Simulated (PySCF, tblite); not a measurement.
# C₇H₁₃BF₆SeSi, a complex of two parts: infrared bands, interaction energy, NMR shifts and electronic excitations, part 2 of 4

tblite 0.8.0 and PySCF 2.14.0. Atoms count from 0, parts from 1. The steps go on from the part before.

## 4. Counterpoise and decomposition: PBE0-D3(BJ)/def2-SVP

Job settings and geometry (Å):

```
{"job": {"kind": "inter", "xc": "PBE0", "basis": "def2-SVP", "disp": "d3bj", "pairs": false}, "charge": 0, "multiplicity": 1, "parts": [{"atoms": "0-19", "charge": 0, "multiplicity": 1}, {"atoms": "20-28", "charge": 0, "multiplicity": 1}]}
Si     3.239278    -0.362523     0.666099
C      2.256351    -0.079722    -0.954574
B      0.753317     0.144304    -0.639237
C      0.048044     1.537207    -0.374347
C     -1.444529     1.234272    -0.571419
C     -1.622413    -0.199256    -0.070104
C     -0.382139    -0.952564    -0.577350
H      4.649441    -0.557556     0.319179
H      2.728810    -1.552669     1.349979
H      3.102356     0.805495     1.538705
H      2.717579     0.781955    -1.447074
H      2.434986    -0.954431    -1.580020
H      0.218293     1.851478     0.658654
H      0.377016     2.371473    -1.005648
H     -2.097515     1.938722    -0.056637
H     -1.676428     1.276322    -1.640823
H     -1.626947    -0.200795     1.021745
H     -2.558261    -0.641235    -0.413018
H     -0.572870    -1.310476    -1.594442
H     -0.174024    -1.841669     0.018350
F     -1.341524     1.235715    -5.271177
C     -0.444113     2.121168    -4.856639
F      0.157670     2.630983    -5.922415
F     -1.084505     3.096171    -4.222850
Se     0.851832     1.312163    -3.588768
C      1.824205     0.305331    -4.991130
F      0.988154    -0.347481    -5.787634
F      2.618708    -0.578269    -4.399474
F      2.575217     1.100220    -5.741434
```

With the program's defaults for keys left out, this is: PBE0-D3(BJ)/def2-SVP interaction energy, counterpoise and uncorrected, gas phase.

The log of the run:

```text
part 1, own basis, geometry of the cluster
coarse grid: 16200 points
cycle   1  E = -511.9225986880  dE =  4.874e-01  |g| = 4.892e-01  |ddm| = 4.321e+00
cycle   2  E = -511.9012024052  dE =  2.140e-02  |g| = 5.695e-01  |ddm| = 1.237e+00
cycle   3  E = -511.9904584042  dE = -8.926e-02  |g| = 3.490e-02  |ddm| = 6.940e-01
cycle   4  E = -511.9907406430  dE = -2.822e-04  |g| = 1.380e-02  |ddm| = 6.201e-02
cycle   5  E = -511.9907870511  dE = -4.641e-05  |g| = 3.840e-03  |ddm| = 2.037e-02
cycle   6  E = -511.9907911304  dE = -4.079e-06  |g| = 7.844e-04  |ddm| = 4.915e-03
final grid: 149016 points
cycle   7  E = -512.0595386309  dE = -3.343e-05  |g| = 8.375e-03  |ddm| = 3.448e-02
cycle   8  E = -512.0595305557  dE =  8.075e-06  |g| = 1.007e-02  |ddm| = 1.946e-02
cycle   9  E = -512.0595577819  dE = -2.723e-05  |g| = 3.450e-04  |ddm| = 1.097e-02
cycle  10  E = -512.0595578104  dE = -2.847e-08  |g| = 1.101e-04  |ddm| = 5.771e-04
cycle  11  E = -512.0595578136  dE = -3.248e-09  |g| = 3.033e-05  |ddm| = 1.682e-04
cycle  12  E = -512.0595578139  dE = -2.477e-10  |g| = 8.945e-06  |ddm| = 4.415e-05
converged SCF energy = -512.0595578139

part 2, own basis, geometry of the cluster
coarse grid: 49496 points
cycle   1  E = -3074.7737203215  dE =  7.486e-01  |g| = 1.287e+00  |ddm| = 3.341e+00
cycle   2  E = -3074.3799722600  dE =  3.937e-01  |g| = 2.029e+00  |ddm| = 2.139e+00
cycle   3  E = -3075.0744377518  dE = -6.945e-01  |g| = 5.367e-02  |ddm| = 1.341e+00
cycle   4  E = -3075.0745911847  dE = -1.534e-04  |g| = 4.260e-02  |ddm| = 6.163e-02
cycle   5  E = -3075.0748605686  dE = -2.694e-04  |g| = 1.041e-02  |ddm| = 3.313e-02
cycle   6  E = -3075.0748772391  dE = -1.667e-05  |g| = 1.020e-03  |ddm| = 7.042e-03
cycle   7  E = -3075.0748773799  dE = -1.408e-07  |g| = 2.605e-04  |ddm| = 1.017e-03
final grid: 105120 points
cycle   8  E = -3075.0747542971  dE = -4.223e-08  |g| = 3.093e-04  |ddm| = 1.368e-03
cycle   9  E = -3075.0747542814  dE =  1.566e-08  |g| = 4.066e-04  |ddm| = 7.131e-04
cycle  10  E = -3075.0747543206  dE = -3.913e-08  |g| = 4.079e-05  |ddm| = 3.999e-04
cycle  11  E = -3075.0747543208  dE = -2.010e-10  |g| = 7.709e-06  |ddm| = 2.751e-05
converged SCF energy = -3075.0747543208

part 1, own basis, relaxed alone
coarse grid: 16200 points
cycle   1  E = -511.9240220704  dE =  4.900e-01  |g| = 4.877e-01  |ddm| = 4.321e+00
cycle   2  E = -511.9036849458  dE =  2.034e-02  |g| = 5.649e-01  |ddm| = 1.231e+00
cycle   3  E = -511.9913851452  dE = -8.770e-02  |g| = 3.511e-02  |ddm| = 6.891e-01
cycle   4  E = -511.9916711696  dE = -2.860e-04  |g| = 1.385e-02  |ddm| = 6.243e-02
cycle   5  E = -511.9917178025  dE = -4.663e-05  |g| = 3.917e-03  |ddm| = 2.054e-02
cycle   6  E = -511.9917220516  dE = -4.249e-06  |g| = 8.056e-04  |ddm| = 4.993e-03
final grid: 149016 points
cycle   7  E = -512.0599345367  dE = -3.526e-05  |g| = 8.235e-03  |ddm| = 3.683e-02
cycle   8  E = -512.0599268536  dE =  7.683e-06  |g| = 9.855e-03  |ddm| = 1.908e-02
cycle   9  E = -512.0599530222  dE = -2.617e-05  |g| = 3.173e-04  |ddm| = 1.079e-02
cycle  10  E = -512.0599530458  dE = -2.364e-08  |g| = 1.100e-04  |ddm| = 5.637e-04
cycle  11  E = -512.0599530490  dE = -3.223e-09  |g| = 2.834e-05  |ddm| = 1.697e-04
cycle  12  E = -512.0599530493  dE = -2.199e-10  |g| = 7.368e-06  |ddm| = 3.828e-05
converged SCF energy = -512.0599530493

part 2, own basis, relaxed alone
coarse grid: 49496 points
cycle   1  E = -3074.7747280194  dE =  7.544e-01  |g| = 1.284e+00  |ddm| = 3.342e+00
cycle   2  E = -3074.3887127287  dE =  3.860e-01  |g| = 2.014e+00  |ddm| = 2.131e+00
cycle   3  E = -3075.0741734967  dE = -6.855e-01  |g| = 5.362e-02  |ddm| = 1.334e+00
cycle   4  E = -3075.0743277007  dE = -1.542e-04  |g| = 4.206e-02  |ddm| = 6.132e-02
cycle   5  E = -3075.0745894582  dE = -2.618e-04  |g| = 1.041e-02  |ddm| = 3.320e-02
cycle   6  E = -3075.0746062112  dE = -1.675e-05  |g| = 1.029e-03  |ddm| = 7.049e-03
cycle   7  E = -3075.0746063497  dE = -1.386e-07  |g| = 2.325e-04  |ddm| = 9.840e-04
final grid: 105120 points
cycle   8  E = -3075.0745324330  dE = -1.360e-08  |g| = 2.771e-04  |ddm| = 8.776e-04
cycle   9  E = -3075.0745324182  dE =  1.480e-08  |g| = 3.778e-04  |ddm| = 6.258e-04
cycle  10  E = -3075.0745324514  dE = -3.319e-08  |g| = 3.829e-05  |ddm| = 3.609e-04
cycle  11  E = -3075.0745324516  dE = -1.792e-10  |g| = 5.104e-06  |ddm| = 2.490e-05
converged SCF energy = -3075.0745324516

cluster
final grid: 254128 points
cycle   1  E = -3587.1344583860  dE = -7.805e-03  |g| = 3.113e-02  |ddm| = 6.560e-01
cycle   2  E = -3587.1345021506  dE = -4.376e-05  |g| = 3.079e-02  |ddm| = 9.350e-02
cycle   3  E = -3587.1347614517  dE = -2.593e-04  |g| = 5.823e-03  |ddm| = 4.885e-02
cycle   4  E = -3587.1347685977  dE = -7.146e-06  |g| = 1.662e-03  |ddm| = 7.491e-03
cycle   5  E = -3587.1347691054  dE = -5.076e-07  |g| = 4.936e-04  |ddm| = 2.660e-03
cycle   6  E = -3587.1347691532  dE = -4.786e-08  |g| = 1.347e-04  |ddm| = 6.451e-04
cycle   7  E = -3587.1347691563  dE = -3.062e-09  |g| = 2.196e-05  |ddm| = 1.609e-04
cycle   8  E = -3587.1347691564  dE = -1.173e-10  |g| = 8.958e-06  |ddm| = 4.316e-05
converged SCF energy = -3587.1347691564

part 1 in the basis of the cluster
final grid: 254128 points
cycle   1  E = -512.0599779927  dE = -4.303e-04  |g| = 1.319e-03  |ddm| = 2.025e-01
cycle   2  E = -512.0599790641  dE = -1.071e-06  |g| = 2.626e-04  |ddm| = 7.406e-03
cycle   3  E = -512.0599790748  dE = -1.065e-08  |g| = 2.162e-04  |ddm| = 7.909e-04
cycle   4  E = -512.0599790875  dE = -1.268e-08  |g| = 3.636e-05  |ddm| = 2.974e-04
cycle   5  E = -512.0599790878  dE = -3.456e-10  |g| = 5.120e-06  |ddm| = 4.476e-05
converged SCF energy = -512.0599790878

part 2 in the basis of the cluster
final grid: 254128 points
cycle   1  E = -3075.0778553414  dE = -3.098e-03  |g| = 6.909e-03  |ddm| = 5.035e-01
cycle   2  E = -3075.0778684130  dE = -1.307e-05  |g| = 6.028e-03  |ddm| = 2.536e-02
cycle   3  E = -3075.0778734864  dE = -5.073e-06  |g| = 1.757e-03  |ddm| = 5.036e-03
cycle   4  E = -3075.0778739544  dE = -4.680e-07  |g| = 5.433e-04  |ddm| = 1.647e-03
cycle   5  E = -3075.0778740033  dE = -4.892e-08  |g| = 9.443e-05  |ddm| = 5.162e-04
cycle   6  E = -3075.0778740053  dE = -1.955e-09  |g| = 1.229e-05  |ddm| = 1.184e-04
cycle   7  E = -3075.0778740053  dE = -3.001e-11  |g| = 4.172e-06  |ddm| = 1.935e-05
converged SCF energy = -3075.0778740053

Interaction energy (kcal/mol)
  counterpoise       -2.009
  uncorrected        -4.236
  dispersion part    -3.944
  deformation         0.199
  binding            -1.810

Decomposition of the uncorrected value (kcal/mol)
  electrostatic      -5.081
  Pauli               9.882
  orbital            -5.093
  dispersion         -3.944

Charge of each part in the cluster: 0.013 -0.013
```

Wall time 4.1 min (1 thread of AMD EPYC 7R43, shared host); peak memory 1.5 GiB.

Contacts at this geometry (a selection, picked against the atoms' radii; other short pairs can be missing):

| atoms | distance (Å) | kind (by distance and angle) | angle (°) |
| --- | --- | --- | --- |
| B2···Se24 | 3.17 | inside the van der Waals sum | – |

The decomposition goes in steps from the parts' own densities: electrostatics between them unchanged, then the rise on making their orbitals orthogonal (called Pauli here; it holds the exchange-correlation between the parts too, so it can be small or negative at long range), then orbital relaxation, then the dispersion term. Charges of the parts share the cluster's density out in proportion to the parts' own densities.

The SCF energies in the log hold no dispersion term; the tabulated energies do.

The parts:

| part | SMILES | deformation (kcal/mol) | HOMO alone (eV) | charge in the cluster (e) |
| --- | --- | --- | --- | --- |
| 1 | [SiH3]CB1CCCC1 | 0.34 | -7.99 | 0.013 |
| 2 | FC(F)(F)[Se]C(F)(F)F | -0.15 | -7.88 | -0.013 |

A deformation below zero shows that the part was relaxed at another level.

## 5. Shielding tensors: PBE0/pcSseg-1

Same as in step 4 but for these lines:

```diff
@@ -1,2 +1,2 @@
-{"job": {"kind": "inter", "xc": "PBE0", "basis": "def2-SVP", "disp": "d3bj", "pairs": false}, "charge": 0, "multiplicity": 1, "parts": [{"atoms": "0-19", "charge": 0, "multiplicity": 1}, {"atoms": "20-28", "charge": 0, "multiplicity": 1}]}
+{"job": {"kind": "nmr", "xc": "PBE0", "basis": "pcSseg-1"}, "charge": 0, "multiplicity": 1, "parts": [{"atoms": "0-19", "charge": 0, "multiplicity": 1}, {"atoms": "20-28", "charge": 0, "multiplicity": 1}]}
 Si     3.239278    -0.362523     0.666099
```

Level: GIAO PBE0/pcSseg-1 NMR shielding, non-relativistic, gas phase.

The log of the run:

```text
coarse grid: 119120 points
cycle   1  E = -3587.4911115086  dE =  1.288e+00  |g| = 1.495e+00  |ddm| = 4.838e+00
cycle   2  E = -3587.0796697209  dE =  4.114e-01  |g| = 2.149e+00  |ddm| = 1.959e+00
cycle   3  E = -3587.8424245818  dE = -7.628e-01  |g| = 1.835e-01  |ddm| = 1.258e+00
cycle   4  E = -3587.8458306590  dE = -3.406e-03  |g| = 7.694e-02  |ddm| = 1.424e-01
cycle   5  E = -3587.8466308427  dE = -8.002e-04  |g| = 1.952e-02  |ddm| = 6.177e-02
cycle   6  E = -3587.8466951758  dE = -6.433e-05  |g| = 4.434e-03  |ddm| = 1.498e-02
cycle   7  E = -3587.8466978519  dE = -2.676e-06  |g| = 1.348e-03  |ddm| = 3.738e-03
final grid: 254128 points
cycle   8  E = -3587.8466904876  dE =  4.416e-08  |g| = 1.757e-03  |ddm| = 4.287e-03
cycle   9  E = -3587.8466899798  dE =  5.077e-07  |g| = 2.439e-03  |ddm| = 3.197e-03
cycle  10  E = -3587.8466911057  dE = -1.126e-06  |g| = 1.627e-04  |ddm| = 1.772e-03
cycle  11  E = -3587.8466911109  dE = -5.216e-09  |g| = 2.466e-05  |ddm| = 1.405e-04
cycle  12  E = -3587.8466911110  dE = -1.019e-10  |g| = 4.730e-06  |ddm| = 2.236e-05
converged SCF energy = -3587.8466911110

GIAO shielding tensors (ppm)
atom      isotropic    diamagn.    paramagn.     s11        s22        s33       span
  0 Si     424.987     880.042    -455.055    400.227    408.510    466.224     65.996
  1 C      172.071     259.940     -87.868    148.445    176.610    191.159     42.715
  2 B        9.524     190.828    -181.304    -42.586    -37.147    108.306    150.892
  3 C      153.058     254.735    -101.678    146.054    149.109    164.010     17.956
  4 C      154.074     251.463     -97.389    131.283    161.256    169.682     38.399
  5 C      154.905     249.489     -94.584    131.196    161.848    171.669     40.473
  6 C      156.943     254.091     -97.148    146.508    153.119    171.203     24.696
  7 H       27.535      28.437      -0.902     23.932     25.291     33.382      9.450
  8 H       27.811      29.871      -2.060     23.831     26.575     33.028      9.196
  9 H       27.883      29.775      -1.892     23.932     26.801     32.915      8.983
 10 H       30.183      34.135      -3.953     25.668     29.349     35.532      9.864
 11 H       30.303      34.267      -3.964     26.317     29.601     34.991      8.674
 12 H       30.497      33.787      -3.290     25.304     29.258     36.930     11.626
 13 H       29.972      34.741      -4.769     27.258     28.626     34.033      6.774
 14 H       29.528      32.099      -2.571     24.860     27.121     36.603     11.743
 15 H       30.255      34.802      -4.547     25.115     29.467     36.185     11.070
 16 H       30.254      33.272      -3.017     25.368     28.235     37.161     11.793
 17 H       29.518      31.959      -2.441     24.980     26.994     36.581     11.601
 18 H       30.421      33.749      -3.328     27.246     28.236     35.780      8.534
 19 H       30.032      33.974      -3.943     25.198     29.345     35.551     10.353
 20 F      207.197     473.987    -266.790    144.873    169.752    306.967    162.094
 21 C       44.355     251.691    -207.336     31.197     47.632     54.235     23.038
 22 F      211.860     460.695    -248.835    148.483    181.987    305.110    156.627
 23 F      221.980     477.287    -255.307    153.131    196.549    316.261    163.129
 24 Se    1011.517    3006.115   -1994.598    331.858   1240.025   1462.668   1130.810
 25 C       44.312     251.191    -206.879     30.832     48.045     54.060     23.228
 26 F      209.971     469.196    -259.225    144.251    180.905    304.756    160.505
 27 F      222.153     479.152    -256.999    155.077    198.888    312.494    157.417
 28 F      205.947     462.270    -256.323    142.624    169.257    305.961    163.338

== part 1 alone, relaxed ==
coarse grid: 16200 points
cycle   1  E = -512.1562300733  dE =  5.368e-01  |g| = 5.165e-01  |ddm| = 3.849e+00
cycle   2  E = -512.1298324019  dE =  2.640e-02  |g| = 6.082e-01  |ddm| = 1.049e+00
cycle   3  E = -512.2286240424  dE = -9.879e-02  |g| = 4.062e-02  |ddm| = 6.327e-01
cycle   4  E = -512.2289799194  dE = -3.559e-04  |g| = 1.497e-02  |ddm| = 5.764e-02
cycle   5  E = -512.2290302260  dE = -5.031e-05  |g| = 4.801e-03  |ddm| = 1.785e-02
cycle   6  E = -512.2290362291  dE = -6.003e-06  |g| = 9.973e-04  |ddm| = 5.245e-03
final grid: 149016 points
cycle   7  E = -512.2675256917  dE = -4.161e-05  |g| = 8.535e-03  |ddm| = 3.223e-02
cycle   8  E = -512.2675165932  dE =  9.098e-06  |g| = 1.041e-02  |ddm| = 1.717e-02
cycle   9  E = -512.2675450477  dE = -2.845e-05  |g| = 3.450e-04  |ddm| = 9.695e-03
cycle  10  E = -512.2675450697  dE = -2.200e-08  |g| = 1.220e-04  |ddm| = 4.636e-04
cycle  11  E = -512.2675450732  dE = -3.575e-09  |g| = 3.868e-05  |ddm| = 1.565e-04
cycle  12  E = -512.2675450736  dE = -3.693e-10  |g| = 9.249e-06  |ddm| = 4.040e-05
converged SCF energy = -512.2675450736

GIAO shielding tensors (ppm)
atom      isotropic    diamagn.    paramagn.     s11        s22        s33       span
  0 Si     422.817     879.289    -456.472    392.811    408.065    467.574     74.762
  1 C      174.004     257.484     -83.480    149.559    178.111    194.342     44.783
  2 B        8.688     187.779    -179.091    -43.697    -35.686    105.445    149.142
  3 C      156.334     252.991     -96.658    147.846    151.717    169.438     21.593
  4 C      155.122     248.387     -93.265    130.449    162.424    172.493     42.043
  5 C      154.984     248.497     -93.513    130.224    162.180    172.547     42.323
  6 C      155.693     252.659     -96.966    142.918    154.105    170.056     27.138
  7 H       27.533      27.817      -0.283     24.338     24.976     33.286      8.948
  8 H       27.891      29.234      -1.344     24.244     26.920     32.509      8.264
  9 H       27.944      29.163      -1.219     24.273     26.889     32.670      8.398
 10 H       30.293      31.521      -1.228     26.343     28.322     36.214      9.871
 11 H       30.330      31.553      -1.224     26.496     28.413     36.081      9.586
 12 H       30.727      32.500      -1.773     25.808     29.865     36.509     10.701
 13 H       30.177      31.744      -1.566     25.037     29.790     35.705     10.668
 14 H       29.645      29.901      -0.256     24.678     27.694     36.563     11.885
 15 H       30.232      30.862      -0.631     25.469     28.647     36.579     11.110
 16 H       30.412      31.689      -1.277     26.051     28.825     36.359     10.308
 17 H       29.620      29.834      -0.214     24.622     27.635     36.603     11.981
 18 H       30.747      31.484      -0.737     25.523     29.601     37.117     11.593
 19 H       30.039      32.486      -2.447     26.103     29.140     34.873      8.770

== part 2 alone, relaxed ==
coarse grid: 49496 points
cycle   1  E = -3075.3006791184  dE =  6.860e-01  |g| = 1.394e+00  |ddm| = 2.842e+00
cycle   2  E = -3074.9505955975  dE =  3.501e-01  |g| = 2.017e+00  |ddm| = 1.516e+00
cycle   3  E = -3075.5765709975  dE = -6.260e-01  |g| = 1.602e-01  |ddm| = 9.836e-01
cycle   4  E = -3075.5788419700  dE = -2.271e-03  |g| = 5.736e-02  |ddm| = 9.383e-02
cycle   5  E = -3075.5791022415  dE = -2.603e-04  |g| = 1.692e-02  |ddm| = 3.703e-02
cycle   6  E = -3075.5791434333  dE = -4.119e-05  |g| = 3.044e-03  |ddm| = 1.044e-02
cycle   7  E = -3075.5791447808  dE = -1.348e-06  |g| = 5.408e-04  |ddm| = 2.374e-03
final grid: 105120 points
cycle   8  E = -3075.5790609178  dE = -3.074e-08  |g| = 5.816e-04  |ddm| = 1.113e-03
cycle   9  E = -3075.5790608913  dE =  2.654e-08  |g| = 7.549e-04  |ddm| = 8.760e-04
cycle  10  E = -3075.5790609680  dE = -7.671e-08  |g| = 8.659e-05  |ddm| = 4.294e-04
cycle  11  E = -3075.5790609690  dE = -1.039e-09  |g| = 1.468e-05  |ddm| = 6.048e-05
cycle  12  E = -3075.5790609691  dE = -1.546e-11  |g| = 2.444e-06  |ddm| = 1.145e-05
converged SCF energy = -3075.5790609691

GIAO shielding tensors (ppm)
atom      isotropic    diamagn.    paramagn.     s11        s22        s33       span
  0 F      205.673     472.955    -267.282    144.618    167.135    305.265    160.647
  1 C       44.061     239.612    -195.551     29.894     48.591     53.698     23.804
  2 F      208.475     474.375    -265.900    144.994    177.461    302.969    157.975
  3 F      221.458     469.090    -247.632    154.761    197.420    312.192    157.431
  4 Se     969.109    2996.896   -2027.786    216.388   1188.657   1502.284   1285.896
  5 C       44.070     239.600    -195.530     29.866     48.615     53.728     23.862
  6 F      208.474     474.364    -265.890    144.983    177.408    303.030    158.048
  7 F      221.472     469.092    -247.619    154.807    197.435    312.175    157.368
  8 F      205.753     472.956    -267.203    144.631    167.366    305.263    160.632
```

Wall time 7.5 min (1 thread of AMD EPYC 7R43, shared host); peak memory 2.6 GiB.

The references, computed at this level on geometries of the same kind, shield at (ppm): ¹H TMS 31.72, ¹³C TMS 186.9, ²⁹Si TMS 349.2, ¹⁹F CFCl3 170.9, ¹¹B BF3·OEt2 100.1, ⁷⁷Se Me2Se 1758. Their shielding less the atom's gives the shift. The references are single molecules in the gas phase, so shifts against H2O, NH3, PH3, H3PO4 or CFCl3 are not on the usual liquid scales and can be off by tens of ppm.

| atoms | environment | σ (ppm) | δ (ppm) |
| --- | --- | --- | --- |
| C25 | carbon bonded to 3 F, Se | 44.3 | 142.6 |
| C21 | carbon bonded to 3 F, Se | 44.4 | 142.6 |
| C3 | carbon bonded to C, B, 2 H | 153.1 | 33.9 |
| C4 | carbon bonded to 2 C, 2 H | 154.1 | 32.9 |
| C5 | carbon bonded to 2 C, 2 H | 154.9 | 32.0 |
| C6 | carbon bonded to C, B, 2 H | 156.9 | 30.0 |
| C1 | carbon bonded to B, Si, 2 H | 172.1 | 14.9 |
| H7 | hydrogen on a silicon bonded to C | 27.54 | 4.18 |
| H8 | hydrogen on a silicon bonded to C | 27.81 | 3.91 |
| H9 | hydrogen on a silicon bonded to C | 27.88 | 3.83 |
| H17 | hydrogen on a carbon bonded to 2 C | 29.52 | 2.20 |
| H14 | hydrogen on a carbon bonded to 2 C | 29.53 | 2.19 |
| H13 | hydrogen on a carbon bonded to C, B | 29.97 | 1.74 |
| H19 | hydrogen on a carbon bonded to C, B | 30.03 | 1.69 |
| H10 | hydrogen on a carbon bonded to B, Si | 30.18 | 1.53 |
| H16 | hydrogen on a carbon bonded to 2 C | 30.25 | 1.46 |
| H15 | hydrogen on a carbon bonded to 2 C | 30.26 | 1.46 |
| H11 | hydrogen on a carbon bonded to B, Si | 30.30 | 1.41 |
| H18 | hydrogen on a carbon bonded to C, B | 30.42 | 1.30 |
| H12 | hydrogen on a carbon bonded to C, B | 30.50 | 1.22 |
| Si0 | silicon bonded to C, 3 H | 425.0 | -75.8 |
| B2 | boron bonded to 3 C | 9.5 | 90.5 |
| F28 | fluorine bonded to C | 205.9 | -35.0 |
| F20 | fluorine bonded to C | 207.2 | -36.3 |
| F26 | fluorine bonded to C | 210.0 | -39.0 |
| F22 | fluorine bonded to C | 211.9 | -40.9 |
| F23 | fluorine bonded to C | 222.0 | -51.0 |
| F27 | fluorine bonded to C | 222.2 | -51.2 |
| Se24 | selenium bonded to 2 C | 1012 | 747 |

Charges from the same density, by scheme (e):

| atoms | Mulliken | IAO | Hirshfeld | ESP fit |
| --- | --- | --- | --- | --- |
| Si0 | 0.47 | 0.62 | 0.33 | 0.38 |
| C1 | -0.75 | -0.67 | -0.23 | -0.76 |
| B2 | 0.53 | 0.28 | 0.16 | 0.51 |
| C3 | -0.48 | -0.41 | -0.15 | -0.37 |
| C4 | -0.21 | -0.25 | -0.07 | 0.08 |
| C5 | -0.20 | -0.25 | -0.07 | -0.13 |
| C6 | -0.46 | -0.41 | -0.15 | -0.12 |
| F20 | -0.24 | -0.26 | -0.09 | -0.16 |
| C21 | 0.75 | 0.69 | 0.23 | 0.57 |
| F22 | -0.24 | -0.26 | -0.08 | -0.17 |
| F23 | -0.24 | -0.26 | -0.08 | -0.13 |
| Se24 | -0.09 | 0.19 | 0.11 | -0.32 |
| C25 | 0.75 | 0.69 | 0.23 | 0.53 |
| F26 | -0.24 | -0.26 | -0.08 | -0.15 |
| F27 | -0.24 | -0.26 | -0.07 | -0.13 |
| F28 | -0.23 | -0.25 | -0.09 | -0.15 |

Mayer bond orders: Si0–C1 0.89, C1–B2 1.03, B2–C3 0.99, C3–C4 1.05, C4–C5 1.03, C5–C6 1.06, C6–B2 0.99, F20–C21 1.02, C21–F22 1.02, C21–F23 1.01, C21–Se24 0.96, Se24–C25 0.96, C25–F26 1.02, C25–F27 1.01, C25–F28 1.02.

Ring of atoms B2, C3, C4, C5, C6: NICS(0) 0.2, NICS(1) -3.1, NICS(1)zz -4.1 ppm (means of both faces).

What binding changes (parts relaxed alone, same level, their own basis):

| atom | σ alone (ppm) | σ in the cluster | shift on binding (ppm) |
| --- | --- | --- | --- |
| Se24 | 969.11 | 1011.52 | -42.41 |
| F22 | 208.47 | 211.86 | -3.39 |
| C3 | 156.33 | 153.06 | +3.28 |
| Si0 | 422.82 | 424.99 | -2.17 |
| C1 | 174.00 | 172.07 | +1.93 |
| H18 | 30.75 | 30.42 | +0.33 |
| H12 | 30.73 | 30.50 | +0.23 |
| H13 | 30.18 | 29.97 | +0.20 |
| H16 | 30.41 | 30.25 | +0.16 |

(Part 2 of 4 ends here.)
